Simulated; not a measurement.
# Cu2Se: the cost of one run

Program: an electronic-structure code. Level of theory: DFT PBE, scalar-relativistic, plane waves, PAW. These are calculated values, not measurements.

The COD entry's cell or inner coordinates are ideal or old and differ from later refinements, so a difference from it is no clean test against experiment.

2 further runs of the same task are left out: 2 that didn't finish.

**1. The starting structure**

It takes space group Pn-3m (No. 224, cubic). The conventional cell has a = 4.298 Å, b = 4.298 Å, c = 4.298 Å, α = 90.00°, β = 90.00°, γ = 90.00°. Around Cu (site symmetry -3m) lie 2 O at 1.86 Å. O (site symmetry -43m) is surrounded by 4 Cu at 1.86 Å.

As a file:

```
Cu O
1.0
     4.29824    0.00000    0.00000
     0.00000    4.29824    0.00000
     0.00000    0.00000    4.29824
Cu O
4 2
Direct
  0.25000 0.25000 0.25000
  0.25000 0.75000 0.75000
  0.75000 0.75000 0.25000
  0.75000 0.25000 0.75000
  0.00000 0.00000 0.00000
  0.50000 0.50000 0.50000
```

This cell was relaxed beforehand with the same method: volume 13.23 Å³/atom, gap on the mesh 0.48 eV.

**2. O → Se: the starting cell**

Cu2Se starts from the relaxed positions of Cu2O, with all lengths scaled by 1.105, a guess from tabulated radii. Atoms that may carry a moment start with parallel spins.

**3. Quick check of gap, pressure and forces (Cu2Se)**

Input file input.yaml:

```yaml
crystal:
  lattice:
    - [4.7509110229, 0.0, 0.0]
    - [0.0, 4.7509110229, 0.0]
    - [0.0, 0.0, 4.7509110229]
  atoms:
    - { symbol: Cu, position: [0.25, 0.25, 0.25], spin: 1.0 }
    - { symbol: Cu, position: [0.25, 0.75, 0.75], spin: 1.0 }
    - { symbol: Cu, position: [0.75, 0.75, 0.25], spin: 1.0 }
    - { symbol: Cu, position: [0.75, 0.25, 0.75], spin: 1.0 }
    - { symbol: Se, position: [0.0, 0.0, 0.0] }
    - { symbol: Se, position: [0.5, 0.5, 0.5] }
basis:
  ecutwfc: 420
kpoints:
  mp_grid: { grid: [4, 4, 4] }
hamiltonian:
  xc: pbe
scf:
  occupations: { method: gaussian, width: 0.1 }
  lower_state_search: "off"
output:
  forces: true
  stress: true
  eigenvalues: true
  populations: true
magnetization:
  spin_polarized: true
```

Run with:

```
$ dft run input.yaml --threads 1 --pin off --max-ram 2560MiB --backend cpu --events-out ev --progress --plain --runs-dir out
```

**Question.** How long does this run take on 1 thread of Arm Neoverse V2, shared host, and how much memory does it need?

About 16 s, with a peak of 0.45 GiB.
